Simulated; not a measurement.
**MoBrF3: what a guessed cell relaxes into**

Aim: relax a trial structure of MoBrF3 and see where it ends.

Method: DFT PBE, scalar-relativistic, plane waves, PAW.

### Step 1. The structure to begin with

The structure is cubic, space group Pm-3m (No. 221). The conventional cell has a = 4.146 Å, b = 4.146 Å, c = 4.146 Å, α = 90.00°, β = 90.00°, γ = 90.00°. Around Mo (site symmetry m-3m) lie 12 F at 2.93 Å. Br (site symmetry m-3m) has 6 F at 2.07 Å as nearest neighbours. Around F (site symmetry 4/mmm) lie 2 Br at 2.07 Å and 4 Mo at 2.93 Å and 8 F at 2.93 Å.

Coordinates:

```cif
data_structure
_symmetry_space_group_name_H-M 'Pm-3m'
_symmetry_Int_Tables_number 221
_cell_length_a 4.1463
_cell_length_b 4.1463
_cell_length_c 4.1463
_cell_angle_alpha 90.000
_cell_angle_beta 90.000
_cell_angle_gamma 90.000
_cell_volume 71.28
loop_
_atom_site_label
_atom_site_type_symbol
_atom_site_symmetry_multiplicity
_atom_site_Wyckoff_symbol
_atom_site_fract_x
_atom_site_fract_y
_atom_site_fract_z
_atom_site_occupancy
Mo1 Mo 1 a 0.00000 0.00000 0.00000 1
Br1 Br 1 b 0.50000 0.50000 0.50000 1
F1 F 3 c 0.50000 0.50000 0.00000 1
```

The cell is invented: species swapped into a database cell of BaTiO3 (Pm-3m, No. 221), with Mo on the Ba sites, Br on the Ti sites and F on the O sites. Its size is a rough estimate.

### Step 2. Probe: one point on a coarse mesh

input.yaml

```yaml
crystal:
  lattice:
    - [4.14634787, 0.0, 0.0]
    - [0.0, 4.14634787, 0.0]
    - [0.0, 0.0, 4.14634787]
  atoms:
    - { symbol: Mo, position: [0.0, 0.0, 0.0], spin: 1.0 }
    - { symbol: Br, position: [0.5, 0.5, 0.5] }
    - { symbol: F, position: [0.5, 0.5, 0.0] }
    - { symbol: F, position: [0.5, 0.0, 0.5] }
    - { symbol: F, position: [0.0, 0.5, 0.5] }
basis:
  ecutwfc: 420
kpoints:
  mp_grid: { grid: [4, 4, 4] }
hamiltonian:
  xc: pbe
scf:
  occupations: { method: gaussian, width: 0.1 }
  lower_state_search: "off"
output:
  forces: true
  stress: true
  eigenvalues: true
  populations: true
magnetization:
  spin_polarized: true
```

The run is started by

```sh
> dft run input.yaml --threads 1 --pin off --max-ram 2560MiB --backend cpu --events-out ev --progress --plain --runs-dir out
```

What it wrote, shortened:

```text
Warning: RAYON_NUM_THREADS=1 ignored (pool sized by the plan → 1); use --threads N
[...]
Pseudopotentials: kind: paw
Pseudopotential: Mo, paw, valence charge 14, recommended cutoff 420 eV (normal), Mo.paw
Pseudopotential: Br, paw, valence charge 7, recommended cutoff 420 eV (normal), Br.paw
Pseudopotential: F, paw, valence charge 7, recommended cutoff 420 eV (normal), F.paw
Functional definition: PBE
[...]
Crystal: 5 atoms, lattice volume = 71.285 Å³
Basis set: ecut = 420 eV, 1365 PW (Γ), exchange–correlation on 60×60×60 points (8 copies of the dense FFT grid, shifted against one another)
Bands: 27, of which v1, the nominal top of the filled ones, is band 21 counted from 1 (20 counted from 0)
Symmetry: 48 space group operations
Space group: Pm-3m (ITA 221), of the structure as read, at distance tolerance 4.1e-5 Å
Magnetic group: BNS 221.92 (UNI 1594), of the structure as read, at distance tolerance 4.1e-5 Å
k-points: 10 of 64
[...]
Starting moments: Σ|m| = 1 μB on 1 of 5 sites
[...]
SCF iter   1: F=—  HF=-10163.859623 eV  |F-HF|=—  |Δ(HF+E_count)|=         —  Δρ=1.39e-1 (↑1.39e-1 ↓1.36e-1)  dr2=1.16e2  dr2_m=2.03e-1  M=1.875 μB ∫|m|=1.879 μB  β_m=1.00  ethr=3.10e-3  ⟨swp⟩=5.8  Hψ=2221  notcnv=0
[...]
spin=Collinear: Kerker preconditioning applied to the charge; magnetization (m = ρ↑ − ρ↓) channel mixes plain (no charge-response kernel on spin).
[...]
SCF converged after 12 iterations
Magnetization: 3.6536 μB (22.8268 up, 19.1732 down)
Absolute magnetization: 5.8544 μB (∫|ρ↑−ρ↓|, with the PAW one-centre terms)
Spin contamination: 1.1470 ħ² per cell (⟨S²⟩ above its minimum at these occupations)
Per-site moments (μB) at R_I (Å): [(3.8587822050314005, 1.2094131621146014), (-0.4528318195247559, 0.8551842481874999), (-0.11572657957120833, 0.8551842481874999), (-0.11572657957120822, 0.8551842481874999), (-0.11572657957120845, 0.8551842481874999)]
Free energy (F): -10152.877122 eV
[...]
E sigma→0 (E₀):  -10152.871915 eV
Entropy (-TS):   -0.010415 eV (-2.083 meV/atom)
Fermi energy:    9.365712 eV
[...]
--- Forces (eV/Å), atoms counted from 1 ---
  atom   1  Mo    -0.00000000     0.00000000    -0.00000000
  atom   2  Br     0.00000000     0.00000000    -0.00000000
  atom   3  F     -0.00000000    -0.00000000     0.00000000
  atom   4  F      0.00000000    -0.00000000     0.00000000
  atom   5  F      0.00000000    -0.00000000     0.00000000
[...]
--- Stress (GPa, compression-positive) ---
       28.742192      -0.000000       0.000000
        0.000000      28.742192       0.000000
        0.000000       0.000000      28.742192
  P = ⅓ Tr σ = 28.7422 GPa (287.422 kbar)
--- Band table (eV; the first three rows and the last of 20) ---
[... band rows left out ...]
[...]
--- Löwdin populations: 5 sites ---
  site symbol       q [e]    m [muB]
     0     Mo     13.2977     4.7572
     1     Br      6.0368    -0.7957
     2      F      7.4900    -0.1052
     3      F      7.4900    -0.1052
     4      F      7.4900    -0.1052
  spilling = 0.004657 (of n_electrons = 42.000000)
```

It took 1.9 s on 1 thread of Intel Xeon 6975P-C (Granite Rapids), shared host; peak memory 0.39 GiB.

Site by site:

| atom | moment in the atom's sphere (μB) | Löwdin electrons |
| --- | --- | --- |
| Mo1 | 3.86 | 13.30 |
| Br2 | -0.45 | 6.04 |
| F3 | -0.12 | 7.49 |
| F4 | -0.12 | 7.49 |
| F5 | -0.12 | 7.49 |

The Löwdin counts miss 0.20 of the 42 electrons, which the atomic orbitals do not span, so they are no charges.

From the probe: pressure 28.7 GPa, largest force 0.00 eV/Å, gap on this mesh none (metal). A guess like this is first relaxed loosely on the coarse mesh.

### Step 3. A loose first relaxation

Changes to input.yaml since step 2:

```diff
@@ -27 +27,6 @@
   spin_polarized: true
+relax:
+  adjacent_minimum: "off"
+  f_tol: 0.04
+  max_steps: 70
+  cell: { stress_tol: 0.4 }
```

The run is started by

```sh
> dft run input.yaml --threads 1 --pin off --max-ram 2560MiB --backend cpu --events-out ev --progress --plain --runs-dir out
```

What it wrote:

```text
Warning: RAYON_NUM_THREADS=1 ignored (pool sized by the plan → 1); use --threads N
Engine: dft, x86_64-unknown-linux-gnu
[... 5 set-up lines as earlier in the session ...]
  parameter kappa = 0.804
  parameter beta = 0.06672455060314922
  exchange = pbe_x(kappa = kappa, mu = beta*pi^2/3)
  correlation = pbe_c(beta = beta)
Crystal: 5 atoms, lattice volume = 71.285 Å³
Basis set: ecut = 420 eV, 1365 PW (Γ), exchange–correlation on 60×60×60 points (8 copies of the dense FFT grid, shifted against one another)
Bands: 27, of which v1, the nominal top of the filled ones, is band 21 counted from 1 (20 counted from 0)
[... 2 set-up lines as earlier in the session ...]
Magnetic group: BNS 221.92 (UNI 1594), of the structure as read, at distance tolerance 4.1e-5 Å
k-points: 10 of 64
Non-local potential: Mo, projectors of the file, l = 0: 3, l = 1: 2, l = 2: 2, l = 3: 1
Non-local potential: Br, projectors of the file, l = 0: 2, l = 1: 2, l = 2: 2
Non-local potential: F, projectors of the file, l = 0: 2, l = 1: 2, l = 2: 1
PAW form: soft (Blöchl's): semilocal exchange-correlation on the pseudo side does not see the compensation charge
PAW one-centre angular grid: Mo, 590 points (default); XC on 64 Gauss nodes
PAW one-centre angular grid: Br, 110 points (default); XC on 64 Gauss nodes
PAW one-centre angular grid: F, 110 points (default); XC on 64 Gauss nodes
Initial density: superposition of atomic densities (chi_scale 0.1, normalization cell, long waves kept (reshape's long-wave potential 0.06 eV rms))
Starting moments: Σ|m| = 1 μB on 1 of 5 sites
Initial wavefunctions: pseudopotential atomic-orbital guess
Functional: x = pbe(κ = 0.804, μ = 0.2195149727645171), c = pbe(β = 0.06672455060314922)
SCF iter   1: F=—  HF=-10163.859623 eV  |F-HF|=—  |Δ(HF+E_count)|=         —  Δρ=1.39e-1 (↑1.39e-1 ↓1.36e-1)  dr2=1.16e2  dr2_m=2.03e-1  M=1.875 μB ∫|m|=1.879 μB  β_m=1.00  ethr=3.10e-3  ⟨swp⟩=5.8  Hψ=2221  notcnv=0
preconditioner: auto → Kerker (q_TF=auto, 2.498 Å⁻¹)  [metal: Δε(μ)=0.016 eV  Ē_g=10.106 eV  σ=0.100 eV  W_gap=0.09  n_scr=18 (ndim 8)  ℏωp=25.6 eV  f_vac=0.000  D(μ)=10.33/eV (n_scr^D=170)]
spin=Collinear: Kerker preconditioning applied to the charge; magnetization (m = ρ↑ − ρ↓) channel mixes plain (no charge-response kernel on spin).
SCF iter   2: F=—  HF=-10151.008628 eV  |F-HF|=—  |Δ(HF+E_count)|=    1.29e1  Δρ=6.22e-2 (↑6.22e-2 ↓3.91e-2)  dr2=2.71e0  dr2_m=1.44e0  M=3.491 μB ∫|m|=3.858 μB  β_m=1.00  ethr=3.10e-3  ⟨swp⟩=3.3  Hψ=1294  notcnv=0  defer=23
SCF iter   3: F=—  HF=-10152.283583 eV  |F-HF|=—  |Δ(HF+E_count)|=    1.27e0  Δρ=2.75e-2 (↑2.34e-2 ↓2.75e-2)  dr2=2.81e-1  dr2_m=2.96e-1  M=4.123 μB ∫|m|=5.135 μB  β_m=1.00  ethr=3.10e-3  ⟨swp⟩=2.9  Hψ=817  notcnv=0  defer=7
SCF iter   4: F=—  HF=-10152.691694 eV  |F-HF|=—  |Δ(HF+E_count)|=   4.08e-1  Δρ=1.36e-2 (↑1.36e-2 ↓7.87e-3)  dr2=2.17e-1  dr2_m=5.14e-2  M=3.960 μB ∫|m|=5.665 μB  β_m=0.30  ethr=6.70e-4  ⟨swp⟩=2.4  Hψ=1140  notcnv=0  defer=11
Mixer restart at iter 4: flushing history
spin-set hold released at iteration 4 (site moments contracting): the magnetisation degrees of freedom join the quasi-Newton model from the next iteration; the mixer history was flushed
SCF iter   5: F=—  HF=-10152.774475 eV  |F-HF|=—  |Δ(HF+E_count)|=   8.28e-2  Δρ=1.04e-2 (↑1.04e-2 ↓8.76e-3)  dr2=1.08e-1  dr2_m=4.57e-2  M=3.813 μB ∫|m|=5.758 μB  β_m=0.65  ethr=5.16e-4  ⟨swp⟩=1.5  Hψ=591  notcnv=0  defer=11
SCF iter   6: F=—  HF=-10152.879889 eV  |F-HF|=—  |Δ(HF+E_count)|=   1.05e-1  Δρ=3.40e-3 (↑3.40e-3 ↓2.37e-3)  dr2=2.40e-2  dr2_m=3.25e-4  M=3.679 μB ∫|m|=5.885 μB  β_m=0.62  ethr=2.56e-4  ⟨swp⟩=2.0  Hψ=917  notcnv=0  defer=11
SCF iter   7: F=—  HF=-10152.875625 eV  |F-HF|=—  |Δ(HF+E_count)|=   4.26e-3  Δρ=1.56e-3 (↑1.56e-3 ↓9.42e-4)  dr2=1.52e-3  dr2_m=5.47e-4  M=3.635 μB ∫|m|=5.869 μB  β_m=0.70  ethr=5.72e-5  ⟨swp⟩=2.2  Hψ=763  notcnv=0  defer=11
SCF iter   8: F=—  HF=-10152.876927 eV  |F-HF|=—  |Δ(HF+E_count)|=   1.30e-3  Δρ=4.46e-4 (↑4.46e-4 ↓4.29e-4)  dr2=7.08e-4  dr2_m=1.67e-5  M=3.657 μB ∫|m|=5.863 μB  β_m=0.84  ethr=3.61e-6  ⟨swp⟩=2.5  Hψ=959  notcnv=0  defer=11
SCF iter   9: F=—  HF=-10152.877096 eV  |F-HF|=—  |Δ(HF+E_count)|=   1.69e-4  Δρ=2.01e-4 (↑2.01e-4 ↓1.62e-4)  dr2=6.89e-5  dr2_m=3.71e-6  M=3.653 μB ∫|m|=5.858 μB  β_m=0.84  ethr=1.68e-6  ⟨swp⟩=2.1  Hψ=648  notcnv=0  defer=11
SCF iter  10: F=—  HF=-10152.877121 eV  |F-HF|=—  |Δ(HF+E_count)|=   2.45e-5  Δρ=3.94e-5 (↑3.94e-5 ↓3.83e-5)  dr2=3.63e-6  dr2_m=2.99e-7  M=3.654 μB ∫|m|=5.857 μB  β_m=0.88  ethr=1.64e-7  ⟨swp⟩=2.1  Hψ=866  notcnv=0  defer=11
SCF iter  11: F=—  HF=-10152.877122 eV  |F-HF|=—  |Δ(HF+E_count)|=   1.65e-6  Δρ=1.35e-5 (↑1.35e-5 ↓9.58e-6)  dr2=3.45e-7  dr2_m=3.32e-8  M=3.654 μB ∫|m|=5.857 μB  β_m=0.94  ethr=8.64e-9  ⟨swp⟩=2.3  Hψ=799  notcnv=0  defer=11
SCF iter  12: F=-10152.877122 eV  HF=-10152.877122 eV  |F-HF|=1.97e-8  |Δ(HF+E_count)|=   1.71e-7  Δρ=2.79e-6 (↑2.79e-6 ↓2.25e-6)  dr2=1.78e-8  dr2_m=1.17e-9  M=3.654 μB ∫|m|=5.857 μB  ethr=2.38e-10  ⟨swp⟩=7.7  Hψ=2445  notcnv=0
SCF 1 converged in 12 iterations: F = -10152.877122 eV  dr2 = 1.78e-8
relax step   1: F+E_penalty+E_count = -10152.87712235 eV  Δ(F+E_penalty+E_count) = +0.000e0 eV  max|allowed force component| = 2.344e-29 eV/Å  Δτ_max = 0.0000 Å  P = +28.742 GPa  Ω = 71.285 Å³  (12 SCF iters, dr2 threshold 1.00e-7 eV, accepted)
[... from here on, the SCF cycles and remarks between the steps are left out ...]
relax step   2: F+E_penalty+E_count = -10154.09415692 eV  Δ(F+E_penalty+E_count) = -1.217e0 eV  max|allowed force component| = 1.746e-29 eV/Å  Δτ_max = 0.0000 Å  P = +9.488 GPa  Ω = 82.227 Å³  energy of the carried Pulay correction = -3.474e-2 eV  (10 SCF iters, dr2 threshold 5.00e-7 eV, accepted)
relax step   3: F+E_penalty+E_count = -10154.29621136 eV  Δ(F+E_penalty+E_count) = -2.021e-1 eV  max|allowed force component| = 7.087e-30 eV/Å  Δτ_max = 0.0000 Å  P = +1.400 GPa  Ω = 88.937 Å³  energy of the carried Pulay correction = -5.371e-2 eV  (9 SCF iters, dr2 threshold 5.00e-7 eV, accepted)
relax step   4: F+E_penalty+E_count = -10154.29857000 eV  Δ(F+E_penalty+E_count) = -2.359e-3 eV  max|allowed force component| = 7.619e-30 eV/Å  Δτ_max = 0.0000 Å  P = +0.063 GPa  Ω = 90.212 Å³  energy of the carried Pulay correction = -5.714e-2 eV  (8 SCF iters, dr2 threshold 5.00e-7 eV, accepted)
relax step   5: F+E_penalty+E_count = -10154.54411675 eV  Δ(F+E_penalty+E_count) = -2.455e-1 eV  max|allowed force component| = 4.957e-30 eV/Å  Δτ_max = 0.0000 Å  P = +3.989 GPa  Ω = 90.212 Å³  stress off target by 3.99e0 GPa  SCF on the basis re-selected at this cell (its energy is not comparable with the rows above)  (8 SCF iters)
relax step   6: F+E_penalty+E_count = -10154.59716234 eV  Δ(F+E_penalty+E_count) = -5.305e-2 eV  max|allowed force component| = 1.017e-29 eV/Å  Δτ_max = 0.0000 Å  P = +1.487 GPa  Ω = 94.124 Å³  energy of the carried Pulay correction = -1.268e-2 eV  (9 SCF iters, dr2 threshold 5.00e-7 eV, accepted)
relax step   7: F+E_penalty+E_count = -10154.59426512 eV  Δ(F+E_penalty+E_count) = +2.897e-3 eV  max|allowed force component| = 5.667e-30 eV/Å  Δτ_max = 0.0000 Å  P = -0.263 GPa  Ω = 97.491 Å³  energy of the carried Pulay correction = -2.787e-2 eV  (9 SCF iters, dr2 threshold 5.00e-7 eV, accepted)
relax step   8: F+E_penalty+E_count = -10154.62579284 eV  Δ(F+E_penalty+E_count) = -3.153e-2 eV  max|allowed force component| = 2.986e-30 eV/Å  Δτ_max = 0.0000 Å  P = -0.127 GPa  Ω = 97.491 Å³  stress off target by 1.27e-1 GPa  SCF on the basis re-selected at this cell (its energy is not comparable with the rows above)  (7 SCF iters)
basis re-selected at this cell: Δ(F+E_penalty+E_count) = -3.153e-2 eV, ΔP = +0.136 GPa vs the last step (what re-selecting the basis moved, of the pressure what is left beyond the Pulay correction that the steps carried, after the strain that the cell walked since its last selection, with what the two solves' SCF thresholds leave and, on support functions, any second-order correction that the steps lacked; it is no measure of the basis error at this ecutwfc). The dense FFT grid was sized anew with the basis: this SCF ran on 32×32×32 points, the steps before it on 30×30×30, so part of this shift can come from that change (see relax.cell in the input reference). This SCF's stress stands 1.27e-1 GPa from its target on what of the cell is left free (relax.cell.stress_tol is 4.00e-1 GPa) and its largest allowed force component is 2.99e-30 eV/Å (relax.f_tol is 4.00e-2 eV/Å): within both
SCF converged after 7 iterations
Magnetization: 3.5000 μB (22.7500 up, 19.2500 down)
Absolute magnetization: 5.9362 μB (∫|ρ↑−ρ↓|, with the PAW one-centre terms)
Spin contamination: 1.2111 ħ² per cell (⟨S²⟩ above its minimum at these occupations)
Per-site moments (μB) at R_I (Å): [(4.116379651000672, 1.3424459953373877), (-0.5358915565958913, 0.9492526666797912), (-0.14502068412684507, 0.9492526666797912), (-0.14502068412684535, 0.9492526666797912), (-0.14502068412684566, 0.9492526666797912)]
Free energy (F): -10154.625793 eV
Harris-Foulkes:  -10154.625793 eV  (|F-HF|=2.55e-9)
Internal energy: -10154.615761 eV  (E = F + TS)
E sigma→0 (E₀):  -10154.620777 eV
Entropy (-TS):   -0.010032 eV (-2.006 meV/atom)
Fermi energy:    4.655435 eV
--- Per-component energies (eV) ---
  E_band       = -378.643470
  E_kinetic    = 1185.543872
  E_local      = -3414.022036  (includes V_loc(G=0)·N_el)
  E_nonlocal   = 441.463456
  E_hartree    = 1196.053167
  E_xc         = -678.876326
  E_vxc        = -628.134076  (∫ρ·V_xc dr)
  E_paw        = -6051.138900  (= ΣΔE_a)
  E_vpaw       = -355.607210  (= ΣTr[D̂ρ^β])
  E_aug_tail   = 0.006120  (compensation charges beyond the density's cutoff)
  E_ewald      = -2833.645112
  E_smearing   = -0.010032  (= −TS)
  E_closure    = -0.000000  (closes the sum)
  Σ components = -10154.625793   (vs F -10154.625793, Δ=0.00e0)
--- Forces (eV/Å), atoms counted from 1 ---
  atom   1  Mo    -0.00000000     0.00000000     0.00000000
  atom   2  Br    -0.00000000     0.00000000     0.00000000
  atom   3  F     -0.00000000    -0.00000000    -0.00000000
  atom   4  F     -0.00000000     0.00000000     0.00000000
  atom   5  F      0.00000000     0.00000000    -0.00000000
  max |Σ_I F_I| component: 8.40e-30 eV/Å
--- Stress (GPa, compression-positive) ---
       -0.127207       0.000000      -0.000000
        0.000000      -0.127207      -0.000000
       -0.000000      -0.000000      -0.127207
  P = ⅓ Tr σ = -0.1272 GPa (-1.272 kbar)
--- Band table (eV; the first three rows and the last of 20) ---
  k-point 0 ↑: bands = ["-56.3416", "-30.6201", "-30.6201", "-30.6201", "-18.1125", "-17.6293", "-17.6293", "-9.8175", "-1.9120", "-1.9120", "-1.9120", "1.0216", "1.0216", "1.0216", "1.0556", "1.0556", "1.0556", "3.9270", "3.9270", "4.3309", "4.3309", "4.3309", "4.5329", "6.1499", "6.1499", "6.1499", "12.7473"]
[... 3 lines left out ...]
--- Relaxed structure (6 steps of the walk, 6 accepted, 2 SCFs on fresh bases) ---
  F+E_penalty+E_count = -10154.62579284 eV   max|allowed force component| = 2.986e-30 eV/Å   (the final SCF, on the basis selected at the relaxed cell)
  cell:  # Å, volume = 97.4908 Å³
    - [4.602437171780806, -8.217293259423201e-33, -3.209883240645393e-33]
    - [-8.217293259423201e-33, 4.602437171780806, -3.209883240645393e-35]
    - [-3.2098832406453926e-33, -3.209883240645393e-35, 4.602437171780806]
  atoms:
    - { symbol: Mo, position: [6.435097892060893e-36, -5.685142874958604e-37, 7.257629200852407e-38] }
    - { symbol: Br, position: [0.5, 0.5, 0.5] }
    - { symbol: F, position: [0.5, 0.5, 7.257629200147574e-38] }
    - { symbol: F, position: [0.5, -6.894747740591638e-37, 0.5] }
    - { symbol: F, position: [-1.0644522829040849e-36, 0.5, 0.5] }
--- Löwdin populations: 5 sites ---
  site symbol       q [e]    m [muB]
     0     Mo     13.0624     4.7036
     1     Br      6.2361    -0.8071
     2      F      7.5114    -0.1389
     3      F      7.5114    -0.1389
     4      F      7.5114    -0.1389
  spilling = 0.003981 (of n_electrons = 42.000000)
```

It took 14 s on 1 thread of Intel Xeon 6975P-C (Granite Rapids), shared host; peak memory 0.43 GiB.

Relaxation path:

| step | E - E(step 1) (eV/cell) | largest force component (eV/Å) | pressure (GPa) | volume (Å³) |
| --- | --- | --- | --- | --- |
| 1 | 0.0000 | 0.0000 | 28.74 | 71.28 |
| 2 | -1.2170 | 0.0000 | 9.49 | 82.23 |
| 3 | -1.4191 | 0.0000 | 1.40 | 88.94 |
| 4 | -1.4214 | 0.0000 | 0.06 | 90.21 |
| 5 | -1.6670 | 0.0000 | 3.99 | 90.21 |
| 6 | -1.7200 | 0.0000 | 1.49 | 94.12 |
| 7 | -1.7171 | 0.0000 | -0.26 | 97.49 |
| 8 | -1.7487 | 0.0000 | -0.13 | 97.49 |

Step 1 is the start. Steps 5, 8 each repeat the geometry before them on a plane-wave basis chosen anew, so the energy can jump there without any move. The walk judges its steps with a correction for the finite basis (Pulay term) that this column leaves out, so accepted steps can climb here and lower ones be refused.

|  | before | after | change |
| --- | --- | --- | --- |
| a (Å) | 4.146 | 4.602 | +11.0 % |
| b (Å) | 4.146 | 4.602 | +11.0 % |
| c (Å) | 4.146 | 4.602 | +11.0 % |
| volume (Å³/atom) | 14.26 | 19.50 | +36.8 % |
| shortest distance (Å) | 2.073 | 2.301 | +11.0 % |
| space group (0.01 Å) | Pm-3m | Pm-3m | same |


Forces and stress were held to the start's 48 operations: a distortion of lower symmetry was not tested.

Per atom:

| atom | moment in the atom's sphere (μB) | Löwdin electrons |
| --- | --- | --- |
| Mo1 | 4.12 | 13.06 |
| Br2 | -0.54 | 6.24 |
| F3 | -0.15 | 7.51 |
| F4 | -0.15 | 7.51 |
| F5 | -0.15 | 7.51 |

The Löwdin counts miss 0.17 of the 42 electrons, which the atomic orbitals do not span, so they are no charges.

[end of part 1 of 2]
